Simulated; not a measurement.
# CH6FGeN: vertical spin-state energies

Which spin state of CH6FGeN lies lowest at this geometry? Wanted for CH6FGeN: vertical spin-state energies. SMILES: [CH3][GeH]([NH2])[F].

Computed with an electronic-structure code through its Python package. Level of theory: PBE0/cc-pVDZ.

### Step 1. Starting point

Bond lengths: C1–Ge2 1.885 Å, Ge2–N3 1.835 Å, Ge2–F4 1.694 Å, C1–H5 1.168 Å, C1–H6 1.124 Å, C1–H7 1.130 Å, Ge2–H8 1.577 Å, N3–H9 1.040 Å, N3–H10 1.067 Å. Angles (14 of 15 angles, heavy atoms first): C1–Ge2–N3 108.3°, C1–Ge2–F4 111.9°, N3–Ge2–F4 108.4°, C1–Ge2–H8 109.3°, N3–Ge2–H8 108.8°, F4–Ge2–H8 110.1°, Ge2–C1–H5 110.1°, Ge2–C1–H6 113.4°, Ge2–C1–H7 112.6°, Ge2–N3–H9 110.2°, Ge2–N3–H10 108.9°, H5–C1–H6 105.6°, H5–C1–H7 106.9°, H6–C1–H7 107.9°.

ch6fgen.xyz, read by the script:

```xyz
10

C    -0.88200    1.10300   -0.11150
Ge   -0.03930   -0.56220   -0.37860
N     1.12300   -0.84840    1.01230
F    -1.15520   -1.83590   -0.41280
H    -1.63720    1.31450   -0.97640
H    -1.48600    1.15010    0.83560
H    -0.14890    1.96290   -0.09890
H     0.77940   -0.52220   -1.72560
H     1.65870   -1.72600    0.85820
H     1.87080   -0.08690    1.00080
```

### Step 2. Script

spin.py reads:

```python
'''Vertical spin-state energies of CH6FGeN.'''

import dft as az


def main() -> None:
    system = az.Crystal.molecule_from_extxyz('ch6fgen.xyz')

    calc = (
        system.calculation()
        .basis(gaussian='cc-pVDZ')
        .functional('PBE0')
    )
    found = {}
    for unpaired in [0, 2]:
        r = calc.spin('collinear', total=unpaired).run(threads=1).report
        s = unpaired / 2
        found[unpaired] = r['free_energy_ev']
        print(f'2S+1 = {unpaired + 1}: E = {found[unpaired]:.5f} eV, <S^2> = {abs(r["mean_field"]["state"]["spin_squared"]):.3f} (pure state {s * (s + 1):.2f})')
    lowest = min(found, key=found.get)
    for unpaired, e in found.items():
        print(f'multiplicity {unpaired + 1}: {(e - found[lowest]):.3f} eV above the lowest')


if __name__ == '__main__':
    main()
```

### Step 3. The run

Run with:

```bash
> python spin.py
```

What it wrote:

```text
2S+1 = 1: E = -61847.59749 eV, <S^2> = 0.000 (pure state 0.00)
2S+1 = 3: E = -61841.30570 eV, <S^2> = 2.005 (pure state 2.00)
multiplicity 1: 0.000 eV above the lowest
multiplicity 3: 6.292 eV above the lowest
```

Run time: 48 s. Hardware: 1 thread of AMD EPYC, shared host; peak memory 0.36 GiB.

### Step 4. Run by run

The 2 runs, in the order started:

```
run  2S+1  energy from run 1 (eV)  <S²>  SCF cycles  CPU time (s)
  1     1                  0.0000  0.00          17            17
  2     3                  6.2918  2.00          38            31
```

### Step 5. Outcome

```
        quantity             value
   runs compared                 2
          lowest  run 1 (2S+1 = 1)
next above it by          6.292 eV
```

In order: multiplicity 1 (+0.00 eV) and multiplicity 3 (+6.29 eV), all at the one geometry. The geometry is a force-field or estimated start, not a minimum of this method, and the basis set is short of its limit. All parts are taken at fixed geometry, without zero-point energy.
